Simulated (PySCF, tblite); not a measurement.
# CBF₅: metal-cation adducts

What do calculations give for the metal-cation adducts of CBF₅ (`FB(F)C(F)(F)F`)?

Programs: tblite 0.8.0 and PySCF 2.14.0, with routines of our own; each step states its level. All values are computed. Atoms count from 0.

## (1) The starting structure

7 atoms, charge 0, multiplicity 1; geometry from: start built from the parent or by distance geometry.

## (2) Geometry optimisation with GFN2-xTB

What the job is given:

```
{"job": {"kind": "relax", "xc": "GFN2-xTB", "basis": "xTB"}, "charge": 0, "multiplicity": 1}
F      1.573400     1.415800     0.039900
B      0.882100     0.151700    -0.037200
F      1.734800    -1.034100    -0.006000
C     -0.668500    -0.043200    -0.028500
F     -1.248500     0.271800     1.212500
F     -0.954800    -1.407700    -0.223000
F     -1.311800     0.655500    -1.011900
```

Started as:

```console
$ OMP_NUM_THREADS=1 python redox_run.py task.json out
```

This one command runs all jobs of the session in turn.

Log:

```text
step      E/eV     max force
  0    -736.84924    5.532
  1    -737.67651    2.362
  2    -737.79704    2.095
  3    -737.84395    0.549
  4    -737.85864    0.351
  5    -737.86497    0.209
  6    -737.86695    0.182
  7    -737.87066    0.175
  8    -737.87214    0.139
  9    -737.87354    0.123
 10    -737.87489    0.113
 11    -737.87624    0.107
 12    -737.87714    0.096
 13    -737.87784    0.091
 14    -737.87860    0.088
 15    -737.87937    0.077
 16    -737.87978    0.042
 17    -737.87989    0.019
 18    -737.87992    0.015
 19    -737.87995    0.013
 20    -737.87996    0.007
```

Along the way:

```csv
step,energy from step 0 (eV),largest force (eV/Å)
0,0.0000,5.5322
1,-0.8273,2.3623
2,-0.9478,2.0946
3,-0.9947,0.5491
4,-1.0094,0.3513
5,-1.0157,0.2093
6,-1.0177,0.1818
7,-1.0214,0.1748
8,-1.0229,0.1389
9,-1.0243,0.1235
10,-1.0257,0.1131
11,-1.0270,0.1072
12,-1.0279,0.0961
13,-1.0286,0.0914
14,-1.0294,0.0880
15,-1.0301,0.0773
16,-1.0305,0.0422
17,-1.0307,0.0194
18,-1.0307,0.0150
19,-1.0307,0.0128
20,-1.0307,0.0073
```

Distances of close pairs at the start and the end, largest changes first:

```csv
bond,before (Å),after (Å),change (Å)
B1–F2,1.461,1.298,-0.163
F0–B1,1.443,1.298,-0.145
B1–C3,1.563,1.644,+0.081
C3–F5,1.408,1.343,-0.065
C3–F4,1.406,1.348,-0.058
C3–F6,1.367,1.346,-0.021
```

The next job starts from the end point, and lists it.

## (3) Vibrational analysis with GFN2-xTB

What the job is given:

```
{"job": {"kind": "ir", "xc": "GFN2-xTB", "basis": "xTB"}, "charge": 0, "multiplicity": 1}
F      1.487435     1.304841     0.021643
B      0.962388     0.117861    -0.004408
F      1.774078    -0.895051    -0.015541
C     -0.668605    -0.086501    -0.014675
F     -1.231430     0.281055     1.153283
F     -1.043956    -1.358576    -0.226163
F     -1.273242     0.646180    -0.968295
```

Log:

```text
mode    cm-1     km/mol
  1       9.6      0.01
  2     140.9      6.02
  3     154.8     11.16
  4     303.8      0.59
  5     352.4      6.73
  6     442.6     34.70
  7     491.1      2.66
  8     538.8     80.57
  9     575.7     61.82
 10     683.4      1.49
 11    1026.2    238.59
 12    1049.9    238.12
 13    1085.3    224.67
 14    1282.3     93.03
 15    1396.6    451.40
ZPE 57.023  H(298)-E 77.681  G(298)-E -27.134 kJ/mol  S 351.55 J/(mol K)
```

The strongest bands and the atoms that carry them (share of the mass-weighted mode):

```csv
cm⁻¹,km/mol,atoms
443,34.7,"F5 36 %, F6 25 %, F4 21 %, B1 12 %"
539,80.6,"F0 26 %, F2 26 %, B1 21 %"
576,61.8,"B1 70 %, F4 10 %"
1026,238.6,"C3 71 %, F4 18 %"
1050,238.1,"C3 73 %, F5 12 %, F6 11 %"
1085,224.7,"C3 54 %, F5 13 %"
1282,93.0,"B1 57 %, C3 16 %, F0 12 %, F2 12 %"
1397,451.4,"B1 73 %, F2 13 %, F0 13 %"
```

## (4) Geometry optimisation at PBE0-D3(BJ)/def2-SVP

Settings changed since step 3:

```diff
@@ -1,2 +1,2 @@
-{"job": {"kind": "ir", "xc": "GFN2-xTB", "basis": "xTB"}, "charge": 0, "multiplicity": 1}
+{"job": {"xc": "PBE0", "basis": "def2-SVP", "d3": "d3bj", "grid": 1, "kind": "geom"}, "charge": 0, "multiplicity": 1}
 F      1.487435     1.304841     0.021643
```

Log:

```text
step   0  E = -561.31941275  max force = 0.015993
step   1  E = -561.31890608  max force = 0.026581
step   2  E = -561.32080527  max force = 0.010969
step   3  E = -561.32136382  max force = 0.006475
step   4  E = -561.32153997  max force = 0.002144
step   5  E = -561.32157980  max force = 0.000933
step   6  E = -561.32159479  max force = 0.000364
optimisation converged
```

Wall time 31 s (1 thread of Arm Neoverse N1, shared host).

Step by step: (the energy doesn't fall at every step)

```csv
step,energy from step 0 (eV),largest force component (eV/Å)
0,0.0000,0.8224
1,0.0138,1.3669
2,-0.0379,0.5640
3,-0.0531,0.3330
4,-0.0579,0.1102
5,-0.0590,0.0480
6,-0.0594,0.0187
```

Close pairs (by a distance rule), those that changed most:

```csv
bond,before (Å),after (Å),change (Å)
B1–C3,1.644,1.611,-0.033
C3–F5,1.343,1.332,-0.011
C3–F6,1.346,1.337,-0.009
F0–B1,1.298,1.307,+0.008
B1–F2,1.298,1.305,+0.007
C3–F4,1.348,1.341,-0.006
```

The next job starts from the end point, and lists it.

```csv
at the end point,value
point group (found at 0.08 Å tolerance),C1
"rotational constants (GHz, main isotopes)","3.680, 2.185, 1.807"
dipole moment (D),0.80
```

## (5) Single point (CBF₅): PBE0-D3(BJ)/def2-TZVP

Geometry: PBE0-D3(BJ)/def2-SVP.

What the job is given:

```
{"job": {"kind": "sp", "xc": "PBE0", "basis": "def2-TZVP", "d3": "d3bj", "grid": 2}, "charge": 0, "multiplicity": 1}
F      0.709988     1.323155    -1.247465
B      0.545775     0.120645    -0.763580
F      1.149840    -0.894654    -1.317529
C     -0.394275    -0.096449     0.526026
F      0.206137     0.408931     1.613614
F     -0.645898    -1.383918     0.758831
F     -1.564719     0.531775     0.375901
```

Log:

```text
coarse grid: 7608 points
cycle   1  E = -561.8158635293  dE =  1.125e+00  |g| = 1.040e+00  |ddm| = 2.299e+00
cycle   2  E = -561.5856194199  dE =  2.302e-01  |g| = 1.652e+00  |ddm| = 1.089e+00
cycle   3  E = -561.9849324751  dE = -3.993e-01  |g| = 2.889e-02  |ddm| = 6.487e-01
cycle   4  E = -561.9850146900  dE = -8.221e-05  |g| = 2.038e-02  |ddm| = 2.697e-02
cycle   5  E = -561.9850667785  dE = -5.209e-05  |g| = 6.752e-03  |ddm| = 1.093e-02
cycle   6  E = -561.9850730517  dE = -6.273e-06  |g| = 1.040e-03  |ddm| = 2.967e-03
final grid: 80440 points
cycle   7  E = -561.9993885490  dE = -1.445e-04  |g| = 4.656e-03  |ddm| = 4.308e-02
cycle   8  E = -561.9993876473  dE =  9.017e-07  |g| = 5.289e-03  |ddm| = 4.786e-03
cycle   9  E = -561.9993920363  dE = -4.389e-06  |g| = 7.542e-04  |ddm| = 2.448e-03
cycle  10  E = -561.9993921015  dE = -6.520e-08  |g| = 2.462e-04  |ddm| = 4.600e-04
cycle  11  E = -561.9993921102  dE = -8.727e-09  |g| = 4.793e-05  |ddm| = 1.435e-04
converged SCF energy = -561.9993921102
```

Wall time 11 s (1 thread of Arm Neoverse N1, shared host); peak memory 0.65 GiB.

## (6) Relaxing the molecule with GFN2-xTB

This step treats CBF₅Ga+, `FB(F)C(F)(F)F.[Ga+]`.

What the job is given:

```
{"job": {"kind": "relax", "xc": "GFN2-xTB", "basis": "xTB"}, "charge": 1, "multiplicity": 1}
F      0.726200     1.317000    -1.252700
B      0.535000     0.129300    -0.786600
F      1.167300    -0.902300    -1.314300
C     -0.396800    -0.081800     0.505400
F      0.202900     0.405100     1.625000
F     -0.656900    -1.385600     0.750100
F     -1.564300     0.537600     0.364900
Ga     1.125500     2.872400    -2.240900
```

Log:

```text
step      E/eV     max force
  0    -759.05238    4.072
  1    -759.26220    1.901
  2    -759.37381    1.649
  3    -759.62730    1.108
  4    -759.71184    1.029
  5    -759.76526    0.669
  6    -759.79999    0.636
  7    -759.82428    0.334
  8    -759.83201    0.238
  9    -759.83639    0.177
 10    -759.83945    0.178
 11    -759.84142    0.110
 12    -759.84209    0.070
 13    -759.84237    0.075
 14    -759.84277    0.071
 15    -759.84350    0.096
 16    -759.84455    0.117
 17    -759.84556    0.100
 18    -759.84625    0.084
 19    -759.84672    0.083
 20    -759.84717    0.066
 21    -759.84773    0.072
 22    -759.84823    0.061
 23    -759.84861    0.056
 24    -759.84891    0.063
 25    -759.84922    0.059
 26    -759.84962    0.065
 27    -759.85024    0.104
 28    -759.85134    0.150
 29    -759.85362    0.198
 30    -759.86006    0.333
 31    -759.86892    0.510
 32    -759.87580    0.696
 33    -759.88803    1.062
 34    -759.91002    1.470
 35    -759.94243    1.881
 36    -759.98907    2.186
 37    -760.06076    2.316
 38    -760.17789    1.751
 39    -760.17162    2.637
 40    -760.30698    0.686
 41    -760.35893    0.858
 42    -760.40785    0.636
 43    -760.42867    1.034
 44    -760.44331    0.356
 45    -760.45074    0.180
 46    -760.45616    0.262
 47    -760.46185    0.309
 48    -760.47331    0.305
 49    -760.49038    0.396
 50    -760.50966    0.414
 51    -760.52343    0.404
 52    -760.53359    0.343
 53    -760.54095    0.212
 54    -760.55073    0.305
 55    -760.55852    0.334
 56    -760.56559    0.321
 57    -760.57306    0.302
 58    -760.58160    0.266
 59    -760.58854    0.319
 60    -760.59292    0.154
 61    -760.59434    0.087
 62    -760.59503    0.069
 63    -760.59544    0.054
 64    -760.59569    0.048
 65    -760.59587    0.039
 66    -760.59613    0.056
 67    -760.59649    0.069
 68    -760.59691    0.058
 69    -760.59732    0.061
 70    -760.59776    0.078
 71    -760.59841    0.115
 72    -760.59939    0.160
 73    -760.60045    0.146
 74    -760.60109    0.069
 75    -760.60124    0.022
 76    -760.60126    0.009
```

Relaxation path: (not every step is listed)

```csv
step,energy from step 0 (eV),largest force (eV/Å)
0,0.0000,4.0720
1,-0.2098,1.9006
2,-0.3214,1.6488
3,-0.5749,1.1085
4,-0.6595,1.0288
5,-0.7129,0.6693
6,-0.7476,0.6365
7,-0.7719,0.3340
8,-0.7796,0.2380
14,-0.7904,0.0706
20,-0.7948,0.0661
26,-0.7972,0.0653
32,-0.8234,0.6957
38,-1.1255,1.7506
44,-1.3909,0.3562
50,-1.4573,0.4138
56,-1.5132,0.3212
62,-1.5426,0.0685
68,-1.5445,0.0577
71,-1.5460,0.1148
72,-1.5470,0.1601
73,-1.5481,0.1458
74,-1.5487,0.0690
75,-1.5489,0.0219
76,-1.5489,0.0085
```

Close pairs (by a distance rule), those that changed most:

```csv
bond,before (Å),after (Å),change (Å)
F0–Ga7,1.886,2.730,+0.844
C3–F5,1.352,1.298,-0.053
C3–F6,1.329,1.382,+0.053
B1–F2,1.320,1.271,-0.049
F0–B1,1.290,1.327,+0.037
B1–C3,1.607,1.643,+0.036
C3–F4,1.360,1.382,+0.022
```

The next job starts from the end point, and lists it.

## (7) Vibrational analysis with GFN2-xTB

What the job is given:

```
{"job": {"kind": "ir", "xc": "GFN2-xTB", "basis": "xTB"}, "charge": 1, "multiplicity": 1}
F      1.190878     0.662506    -1.558582
B      0.765157    -0.404093    -0.894171
F      1.183695    -1.567041    -1.190459
C     -0.298753     0.072511     0.263704
F      0.331411     1.041752     1.020928
F     -0.882023    -0.759777     1.071726
F     -1.276046     0.822061    -0.363431
Ga     0.124730     3.023758    -0.698997
```

Log:

```text
mode    cm-1     km/mol
  1      64.0      0.00
  2      95.8      5.23
  3     121.6      2.69
  4     150.4     23.26
  5     162.0     17.48
  6     167.9     11.15
  7     308.0      2.59
  8     366.2     29.28
  9     431.6     24.56
 10     505.2     27.60
 11     529.1     83.60
 12     566.2     67.95
 13     673.3      7.08
 14     861.7    190.72
 15     972.7    128.35
 16    1132.9    449.13
 17    1254.3     50.66
 18    1491.1    474.27
ZPE 58.941  H(298)-E 84.676  G(298)-E -33.001 kJ/mol  S 394.69 J/(mol K)
```

The strongest bands and the atoms that carry them (share of the mass-weighted mode):

```csv
cm⁻¹,km/mol,atoms
366,29.3,"F0 26 %, F4 18 %, F6 18 %, F5 18 %"
529,83.6,"F0 24 %, F2 21 %, B1 20 %, F4 13 %"
566,68.0,B1 71 %
862,190.7,"C3 72 %, F6 13 %, F4 13 %"
973,128.3,"C3 64 %, F4 11 %, F6 11 %"
1133,449.1,"B1 49 %, F0 24 %, C3 16 %"
1254,50.7,"C3 63 %, F5 22 %, B1 12 %"
1491,474.3,"B1 70 %, F2 26 %"
```

## (8) Geometry optimisation at PBE0-D3(BJ)/def2-SVP

This step treats CBF₅Ga+, `FB(F)C(F)(F)F.[Ga+]`.

Settings changed since step 7:

```diff
@@ -1,2 +1,2 @@
-{"job": {"kind": "ir", "xc": "GFN2-xTB", "basis": "xTB"}, "charge": 1, "multiplicity": 1}
+{"job": {"xc": "PBE0", "basis": "def2-SVP", "d3": "d3bj", "grid": 1, "kind": "geom"}, "charge": 1, "multiplicity": 1}
 F      1.190878     0.662506    -1.558582
```

Log:

```text
step   0  E = -2485.42424764  max force = 0.013528
step   1  E = -2485.42521801  max force = 0.007942
step   2  E = -2485.42607383  max force = 0.003891
step   3  E = -2485.42664110  max force = 0.003187
step   4  E = -2485.42692751  max force = 0.002522
step   5  E = -2485.42712851  max force = 0.003125
step   6  E = -2485.42725548  max force = 0.004586
step   7  E = -2485.42753218  max force = 0.002517
step   8  E = -2485.42751127  max force = 0.002211
step   9  E = -2485.42762224  max force = 0.000627
step  10  E = -2485.42767609  max force = 0.000648
step  11  E = -2485.42774291  max force = 0.002123
step  12  E = -2485.42795967  max force = 0.003192
step  13  E = -2485.42824721  max force = 0.003664
step  14  E = -2485.42815786  max force = 0.003201
step  15  E = -2485.42837164  max force = 0.001053
step  16  E = -2485.42846991  max force = 0.002354
step  17  E = -2485.42855425  max force = 0.001461
step  18  E = -2485.42857333  max force = 0.001305
step  19  E = -2485.42858056  max force = 0.000344
optimisation converged
```

It took 3.8 min on 1 thread of Arm Neoverse N1, shared host.

Relaxation path: (the energy doesn't fall at every step)

```csv
step,energy from step 0 (eV),largest force component (eV/Å)
0,0.0000,0.6956
1,-0.0264,0.4084
2,-0.0497,0.2001
3,-0.0651,0.1639
4,-0.0729,0.1297
5,-0.0784,0.1607
6,-0.0818,0.2358
7,-0.0894,0.1294
8,-0.0888,0.1137
9,-0.0918,0.0322
10,-0.0933,0.0333
11,-0.0951,0.1092
12,-0.1010,0.1641
13,-0.1088,0.1884
14,-0.1064,0.1646
15,-0.1122,0.0541
16,-0.1149,0.1210
17,-0.1172,0.0751
18,-0.1177,0.0671
19,-0.1179,0.0177
```

Close pairs (by a distance rule), those that changed most:

```csv
bond,before (Å),after (Å),change (Å)
F0–B1,1.327,1.299,-0.028
B1–C3,1.643,1.623,-0.020
B1–F2,1.271,1.291,+0.020
C3–F4,1.382,1.369,-0.013
C3–F6,1.382,1.374,-0.008
C3–F5,1.298,1.302,+0.004
```

The next job starts from the end point, and lists it.

```csv
at the end point,value
point group (found at 0.08 Å tolerance),Cs
"rotational constants (GHz, main isotopes)","2.972, 0.651, 0.588"
```

## (9) Single point (CBF5Ga+): PBE0-D3(BJ)/def2-TZVP

Geometry: PBE0-D3(BJ)/def2-SVP.

What the job is given:

```
{"job": {"kind": "sp", "xc": "PBE0", "basis": "def2-TZVP", "d3": "d3bj", "grid": 2}, "charge": 1, "multiplicity": 1}
F      0.940635     0.965219    -2.120550
B      0.753938    -0.112196    -1.419934
F      1.118003    -1.288393    -1.806575
C      0.029318     0.067547     0.021672
F      0.738674     0.926054     0.818253
F     -0.173389    -1.029263     0.693695
F     -1.180371     0.704992    -0.112513
Ga    -1.089092     2.656331     1.578469
```

Log:

```text
coarse grid: 44280 points
cycle   1  E = -2486.1352787689  dE =  8.795e-01  |g| = 1.220e+00  |ddm| = 2.372e+00
cycle   2  E = -2485.8841856440  dE =  2.511e-01  |g| = 1.868e+00  |ddm| = 1.545e+00
cycle   3  E = -2486.3469245376  dE = -4.627e-01  |g| = 1.247e-01  |ddm| = 7.621e-01
cycle   4  E = -2486.3481749172  dE = -1.250e-03  |g| = 6.270e-02  |ddm| = 8.293e-02
cycle   5  E = -2486.3485300007  dE = -3.551e-04  |g| = 5.701e-03  |ddm| = 2.513e-02
cycle   6  E = -2486.3485339915  dE = -3.991e-06  |g| = 2.755e-03  |ddm| = 4.896e-03
final grid: 93728 points
cycle   7  E = -2486.3484432206  dE =  5.979e-07  |g| = 4.071e-03  |ddm| = 3.361e-03
cycle   8  E = -2486.3484402087  dE =  3.012e-06  |g| = 6.218e-03  |ddm| = 4.110e-03
cycle   9  E = -2486.3484454461  dE = -5.237e-06  |g| = 3.115e-04  |ddm| = 2.451e-03
cycle  10  E = -2486.3484454591  dE = -1.296e-08  |g| = 3.864e-05  |ddm| = 1.573e-04
cycle  11  E = -2486.3484454593  dE = -2.196e-10  |g| = 1.070e-05  |ddm| = 2.741e-05
converged SCF energy = -2486.3484454593
```

Run time: 28 s. Hardware: 1 thread of Arm Neoverse N1, shared host; peak memory 0.8 GiB.

## (10) Single point (Ga+): PBE0-D3(BJ)/def2-TZVP

Geometry: atom.

What the job is given:

```
{"job": {"kind": "sp", "xc": "PBE0", "basis": "def2-TZVP", "d3": "d3bj", "grid": 2}, "charge": 1, "multiplicity": 1}
Ga     0.000000     0.000000     0.000000
```

Log:

```text
coarse grid: 7416 points
cycle   1  E = -1924.2910114891  dE = -2.937e-01  |g| = 6.413e-01  |ddm| = 5.995e-01
cycle   2  E = -1924.2830698621  dE =  7.942e-03  |g| = 8.223e-01  |ddm| = 9.899e-01
cycle   3  E = -1924.3315991869  dE = -4.853e-02  |g| = 2.658e-02  |ddm| = 3.083e-01
cycle   4  E = -1924.3316790674  dE = -7.988e-05  |g| = 4.481e-03  |ddm| = 1.442e-02
cycle   5  E = -1924.3316804019  dE = -1.335e-06  |g| = 1.047e-04  |ddm| = 3.239e-03
final grid: 13296 points
cycle   6  E = -1924.3316663293  dE = -2.483e-10  |g| = 1.113e-04  |ddm| = 1.619e-04
cycle   7  E = -1924.3316663287  dE =  5.650e-10  |g| = 1.439e-04  |ddm| = 8.826e-05
cycle   8  E = -1924.3316663302  dE = -1.433e-09  |g| = 3.980e-07  |ddm| = 5.315e-05
converged SCF energy = -1924.3316663302
```

It took 0.35 s on 1 thread of Arm Neoverse N1, shared host.

(Part 1 of 3 ends here.)
